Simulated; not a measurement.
# Sc2Si4S3: a short molecular-dynamics run

What does Sc2Si4S3 do over 60 steps of 1 fs under a Langevin thermostat at 300 K? The cell is a stack of thin films of 9 atoms, taken as it stands, without a relaxation.

Method: DFT PBE, plane waves, PAW, scalar-relativistic, no spin polarisation.

## Step 1: Starting point

The cell holds 9 atoms (S3Sc2Si4): a = 3.978 Å, b = 3.739 Å, c = 11.576 Å, α = 90.01°, β = 90.01°, γ = 105.83°.

Structure file:

```cif
data_structure
_symmetry_space_group_name_H-M 'P 1'
_symmetry_Int_Tables_number 1
_cell_length_a 3.9782
_cell_length_b 3.7392
_cell_length_c 11.5763
_cell_angle_alpha 90.007
_cell_angle_beta 90.006
_cell_angle_gamma 105.833
_cell_volume 165.67
loop_
_atom_site_label
_atom_site_type_symbol
_atom_site_fract_x
_atom_site_fract_y
_atom_site_fract_z
_atom_site_occupancy
S1 S 0.02606 0.36216 0.20217 1
S2 S 0.24345 0.13823 0.33479 1
S3 S 0.79496 0.92610 0.06619 1
Sc1 Sc 0.63260 0.46456 0.48532 1
Sc2 Sc 0.63962 0.98226 0.76028 1
Si1 Si 0.12417 0.45458 0.66157 1
Si2 Si 0.13309 0.96244 0.93615 1
Si3 Si 0.14197 0.97449 0.57291 1
Si4 Si 0.12777 0.47082 0.84664 1
```

## Step 2: The run

Contents of input.yaml:

```yaml
crystal:
  lattice:
    - [3.978236, 0.000805, -0.000194]
    - [-1.019463, -3.597529, -0.000235]
    - [-0.000565, 0.000917, 11.576305]
  atoms:
    - { symbol: S, position: [0.026058, 0.362163, 0.202175] }
    - { symbol: S, position: [0.243451, 0.138228, 0.334792] }
    - { symbol: S, position: [0.794956, 0.926101, 0.066192] }
    - { symbol: Sc, position: [0.632599, 0.464557, 0.485318] }
    - { symbol: Sc, position: [0.639623, 0.982256, 0.760279] }
    - { symbol: Si, position: [0.124169, 0.454578, 0.661569] }
    - { symbol: Si, position: [0.133088, 0.962437, 0.936148] }
    - { symbol: Si, position: [0.14197, 0.974485, 0.572912] }
    - { symbol: Si, position: [0.127767, 0.470823, 0.846644] }
kpoints:
  mp_grid: { grid: [4, 4, 2] }
magnetization:
  spin_polarized: false
scf:
  occupations: { method: gaussian, width: 0.1 }
hamiltonian:
  pseudopotentials: { kind: paw }
  xc: pbe
basis:
  ecutwfc: "800 eV"
md:
  timestep: 1.0
  n_steps: 60
  ensemble: nvt_langevin
  temperature: 300.0
  initial_velocities: maxwell_boltzmann
  seed: 868690
```

Started as:

```sh
$ dft run input.yaml --threads 2 --pin off --max-ram 2560MiB --backend cpu --events-out ev --progress --plain --runs-dir out
```

Standard output (excerpt; [...] marks lines left out):

```text
Warning: md: disabling space-group detection — thermal motion breaks the input geometry's symmetry, so no spatial operation reduces the k-mesh or symmetrises the density; time reversal is kept, so that k and −k are solved as one point where they differ and the mesh holds both, and exact [...]
Warning: RAYON_NUM_THREADS=2 ignored (pool sized by the plan → 2); use --threads N
[...]
Pseudopotentials: kind: paw
Pseudopotential: S, paw, valence charge 6, recommended cutoff 420 eV (normal), S.paw
Pseudopotential: Sc, paw, valence charge 11, recommended cutoff 420 eV (normal), Sc.paw
Pseudopotential: Si, paw, valence charge 4, recommended cutoff 420 eV (normal), Si.paw
Functional definition: PBE
[...]
Crystal: 9 atoms, lattice volume = 165.668 Å³
Basis set: ecut = 800 eV, 8523 PW (Γ), exchange–correlation on 80×72×216 points (8 copies of the dense FFT grid, shifted against one another)
Bands: 37, of which v1, the nominal top of the filled ones, is band 28 counted from 1 (27 counted from 0)
Symmetry: 1 space group operations
k-points: 20 of 32 (time reversal used)
[...]
SCF iter   1: F=—  HF=-9519.797914 eV  |F-HF|=—  |Δ(HF+E_count)|=         —  Δρ=4.75e-3  dr2=5.18e-2  ethr=1.77e-3  ⟨swp⟩=6.8  Hψ=3609  notcnv=0
[...]
md step     0: t =     0.00 fs  T =   266.7 K  F+E_penalty+E_count = -9519.79085279 eV  E_kin = 0.310224 eV  (9 SCF iters)
[...]
md step     6: t =     6.00 fs  T =   323.9 K  F+E_penalty+E_count = -9519.88885649 eV  E_kin = 0.376861 eV  (5 SCF iters)
md step     7: t =     7.00 fs  T =   377.7 K  F+E_penalty+E_count = -9519.92600114 eV  E_kin = 0.439409 eV  (5 SCF iters)
```

## Step 3: The output, continued

The log, continued (excerpt; [...] marks lines left out):

```text
md step     8: t =     8.00 fs  T =   392.8 K  F+E_penalty+E_count = -9519.97040725 eV  E_kin = 0.456933 eV  (4 SCF iters)
[...]
md step    21: t =    21.00 fs  T =   830.5 K  F+E_penalty+E_count = -9520.59949387 eV  E_kin = 0.966162 eV  (4 SCF iters)
[...]
md step    34: t =    34.00 fs  T =   848.9 K  F+E_penalty+E_count = -9521.00875263 eV  E_kin = 0.987606 eV  (4 SCF iters)
[...]
md step    47: t =    47.00 fs  T =   860.5 K  F+E_penalty+E_count = -9521.26301962 eV  E_kin = 1.001039 eV  (5 SCF iters)
[...]
md step    59: t =    59.00 fs  T =   892.0 K  F+E_penalty+E_count = -9521.48681424 eV  E_kin = 1.037701 eV  (5 SCF iters)
[...]
md step    60: t =    60.00 fs  T =   944.4 K  F+E_penalty+E_count = -9521.50967921 eV  E_kin = 1.098643 eV  (8 SCF iters)
NSCF: frozen V_eff on 20 k-points
[...]
SCF converged after 8 iterations
Free energy (F): -9521.509679 eV
[...]
E sigma→0 (E₀):  -9521.498180 eV
Entropy (-TS):   -0.022999 eV (-2.555 meV/atom)
Fermi energy:    8.899724 eV
[...]
--- Forces (eV/Å), atoms counted from 1 ---
  atom   1  S     -0.26251785     0.76515667    -0.30070022
  atom   2  S     -0.09281069    -0.11407909     0.32366314
  atom   3  S      0.09563473    -0.65700798    -0.34747574
  atom   4  Sc     0.39172486    -0.14308724    -0.82807723
  atom   5  Sc     0.35734279    -0.04474815    -0.31806380
  atom   6  Si    -0.60204518    -1.37814153     0.50877137
  atom   7  Si    -0.24817786    -0.14880802    -0.16195901
  atom   8  Si     0.26867033     1.84012235     0.61086402
[...]
--- Band table (eV; the first three rows and the last of 20) ---
[...]
--- MD trajectory: 60 steps, t = 0.0 → 60.0 fs ---
  final state: T = 944.4 K   F+E_penalty+E_count = -9521.50967921 eV   E_kin = 1.098643 eV
```

Run time: 8.1 min. Hardware: 2 threads of an Arm CPU, shared host; peak memory 0.85 GiB.

## Step 4: The trajectory

The trajectory, every 5 steps (energies from step 0); msd is the mean square displacement from the start, the centre of mass held:

```tsv
time (fs)	T (K)	potential energy change (meV/atom)	msd S (Å²)	msd Si (Å²)	msd Sc (Å²)
0.0	267	0.0	0.000	0.000	0.000
5.0	287	-7.6	0.000	0.001	0.000
10.0	451	-31.2	0.002	0.003	0.001
15.0	619	-60.7	0.007	0.006	0.003
20.0	784	-85.5	0.015	0.013	0.005
25.0	917	-106.7	0.028	0.022	0.010
30.0	909	-124.5	0.045	0.032	0.015
35.0	854	-137.4	0.066	0.045	0.020
40.0	845	-147.6	0.086	0.060	0.026
45.0	864	-159.6	0.106	0.077	0.033
50.0	824	-169.2	0.124	0.096	0.040
55.0	862	-179.0	0.142	0.117	0.052
60.0	944	-191.0	0.163	0.137	0.067
```

time (fs), T (K) and a bar:
```
      0.0        267 
      3.0        274 
      5.0        287 #
      8.0        393 ######
     10.0        451 ########
     13.0        588 ##############
     16.0        652 #################
     18.0        695 ###################
     21.0        831 #########################
     23.0        911 #############################
     26.0        883 ###########################
     29.0        872 ###########################
     31.0        918 #############################
     34.0        849 ##########################
     37.0        830 #########################
     39.0        831 #########################
     42.0        853 ##########################
     44.0        868 ###########################
     47.0        860 ##########################
     50.0        824 #########################
     52.0        825 #########################
     55.0        862 ##########################
     57.0        857 ##########################
     60.0        944 ##############################
```

## Step 5: Frames from the trajectory

Positions (Å) and forces (eV/Å):

```xyz
9
Lattice="3.978 0.001 0.000 -1.019 -3.598 0.000 -0.001 0.001 11.576" Properties=species:S:1:pos:R:3:forces:R:3 pbc="T T T" time_fs=8.0 T=393 dE=-0.1796
S    -0.288   -1.310    2.314    0.454    0.225   -0.495
S     0.814   -0.502    3.912   -1.162    0.961   -0.037
S     2.207   -3.333    0.802   -1.284   -0.349    1.895
Sc    2.037   -1.693    5.613    0.897   -1.006   -0.411
Sc    1.562   -3.512    8.819   -0.916    1.157   -1.223
Si    0.073   -1.628    7.644    0.106   -1.509    0.128
Si   -0.471   -3.465   10.828    1.161   -0.850    1.132
Si   -0.393   -3.491    6.593    0.187    1.547   -1.498
Si    0.015   -1.671    9.805    0.557   -0.174    0.509
9
Lattice="3.978 0.001 0.000 -1.019 -3.598 0.000 -0.001 0.001 11.576" Properties=species:S:1:pos:R:3:forces:R:3 pbc="T T T" time_fs=15.0 T=619 dE=-0.5465
S    -0.302   -1.299    2.291    0.428    0.227   -0.429
S     0.773   -0.495    3.939   -1.093    0.989    0.024
S     2.200   -3.336    0.862   -0.818   -0.409    1.185
Sc    2.041   -1.723    5.607    0.599   -0.675   -0.561
Sc    1.562   -3.485    8.813   -0.490    0.786   -1.294
Si    0.112   -1.646    7.624    0.145    0.017    0.398
Si   -0.456   -3.479   10.835    0.885   -0.084    1.687
Si   -0.361   -3.447    6.543    0.132   -0.036   -1.053
Si    0.014   -1.651    9.816    0.213   -0.814    0.044
9
Lattice="3.978 0.001 0.000 -1.019 -3.598 0.000 -0.001 0.001 11.576" Properties=species:S:1:pos:R:3:forces:R:3 pbc="T T T" time_fs=22.0 T=858 dE=-0.8470
S    -0.317   -1.284    2.262    0.439    0.084   -0.127
S     0.717   -0.468    3.973   -0.923    0.902    0.109
S     2.198   -3.341    0.929   -0.645   -0.267    0.479
Sc    2.048   -1.751    5.599    0.188   -0.130   -0.790
Sc    1.555   -3.453    8.791    0.141    0.185   -1.137
Si    0.146   -1.661    7.612    0.084    1.316    0.372
Si   -0.422   -3.485   10.870    0.638    0.047    1.706
Si   -0.335   -3.400    6.473    0.203   -1.474   -0.467
Si    0.012   -1.643    9.826   -0.126   -0.662   -0.147
9
Lattice="3.978 0.001 0.000 -1.019 -3.598 0.000 -0.001 0.001 11.576" Properties=species:S:1:pos:R:3:forces:R:3 pbc="T T T" time_fs=30.0 T=909 dE=-1.1208
S    -0.326   -1.270    2.217    0.537   -0.408    0.527
S     0.644   -0.416    4.008   -0.646    0.633    0.191
S     2.188   -3.345    1.007   -0.704    0.267   -0.497
Sc    2.053   -1.778    5.581   -0.110    0.302   -0.943
Sc    1.553   -3.411    8.764    0.882   -0.590   -0.854
Si    0.183   -1.645    7.619   -0.223    1.385   -0.313
Si   -0.363   -3.495   10.944    0.342   -0.344    1.260
Si   -0.307   -3.383    6.393    0.394   -1.458    0.475
Si    0.013   -1.659    9.835   -0.473    0.213    0.154
9
Lattice="3.978 0.001 0.000 -1.019 -3.598 0.000 -0.001 0.001 11.576" Properties=species:S:1:pos:R:3:forces:R:3 pbc="T T T" time_fs=38.0 T=806 dE=-1.2904
S    -0.334   -1.278    2.188    0.635   -0.813    1.005
S     0.578   -0.347    4.033   -0.404    0.270    0.227
S     2.162   -3.347    1.075   -0.743    0.750   -1.311
Sc    2.054   -1.793    5.555   -0.067    0.306   -0.972
Sc    1.564   -3.384    8.733    1.120   -0.883   -0.664
Si    0.220   -1.595    7.625   -0.455    0.520   -0.744
Si   -0.293   -3.518   11.031    0.149   -0.329    0.858
Si   -0.283   -3.405    6.340    0.418   -0.268    1.145
Si    0.014   -1.669    9.847   -0.654    0.447    0.457
9
Lattice="3.978 0.001 0.000 -1.019 -3.598 0.000 -0.001 0.001 11.576" Properties=species:S:1:pos:R:3:forces:R:3 pbc="T T T" time_fs=45.0 T=864 dE=-1.4363
S    -0.333   -1.308    2.183    0.457   -0.385    0.761
S     0.524   -0.281    4.052   -0.268    0.028    0.235
S     2.129   -3.338    1.103   -0.544    0.394   -1.249
Sc    2.051   -1.805    5.528    0.148    0.067   -0.992
Sc    1.587   -3.375    8.704    0.881   -0.637   -0.624
Si    0.245   -1.543    7.613   -0.536   -0.528   -0.395
Si   -0.231   -3.545   11.109    0.047   -0.187    0.557
Si   -0.257   -3.437    6.320    0.353    1.018    1.192
Si    0.005   -1.667    9.861   -0.538    0.229    0.516
9
Lattice="3.978 0.001 0.000 -1.019 -3.598 0.000 -0.001 0.001 11.576" Properties=species:S:1:pos:R:3:forces:R:3 pbc="T T T" time_fs=52.0 T=825 dE=-1.5546
S    -0.319   -1.341    2.194    0.114    0.270    0.216
S     0.478   -0.225    4.072   -0.194   -0.046    0.244
S     2.089   -3.326    1.107   -0.227   -0.221   -0.830
Sc    2.042   -1.808    5.484    0.365   -0.192   -0.943
Sc    1.615   -3.369    8.667    0.564   -0.288   -0.570
Si    0.258   -1.503    7.589   -0.615   -1.393    0.194
Si   -0.163   -3.571   11.191   -0.078   -0.120    0.237
Si   -0.227   -3.447    6.320    0.321    1.984    0.930
Si   -0.012   -1.662    9.875   -0.250    0.006    0.521
9
Lattice="3.978 0.001 0.000 -1.019 -3.598 0.000 -0.001 0.001 11.576" Properties=species:S:1:pos:R:3:forces:R:3 pbc="T T T" time_fs=60.0 T=944 dE=-1.7188
S    -0.299   -1.370    2.216   -0.263    0.765   -0.301
S     0.431   -0.163    4.107   -0.093   -0.114    0.324
S     2.035   -3.318    1.096    0.096   -0.657   -0.347
Sc    2.033   -1.812    5.427    0.392   -0.143   -0.828
Sc    1.644   -3.363    8.611    0.357   -0.045   -0.318
Si    0.266   -1.489    7.568   -0.602   -1.378    0.509
Si   -0.097   -3.588   11.273   -0.248   -0.149   -0.162
Si   -0.181   -3.412    6.347    0.269    1.840    0.611
Si   -0.043   -1.656    9.895    0.092   -0.119    0.513
```

## Step 6: Results

```
                             quantity                           value
                               length                60 steps of 1 fs
     temperature, first and last step                   267 and 944 K
             temperature, second half   mean 856 K, from 806 to 944 K
        potential energy, second half    -158 meV/atom from the start
mean square displacement, second half  S 0.105, Si 0.080, Sc 0.035 Å²
```

Against a set 300 K the second half averages 856 K with a spread of 32 K (in equilibrium 9 atoms would scatter by about 82 K, over a far longer run); the potential energy of that half lies 158 meV/atom under the start, so the atoms have moved to lower-lying arrangements, and the energy set free heats the cell. The farthest move is 0.57 Å, against a mean nearest distance of 2.1 Å at the start: no atom has changed site so far. Settings off the usual here: basis.ecutwfc. A run of 60 fs with 9 atoms shows the motion but fixes no equilibrium value.
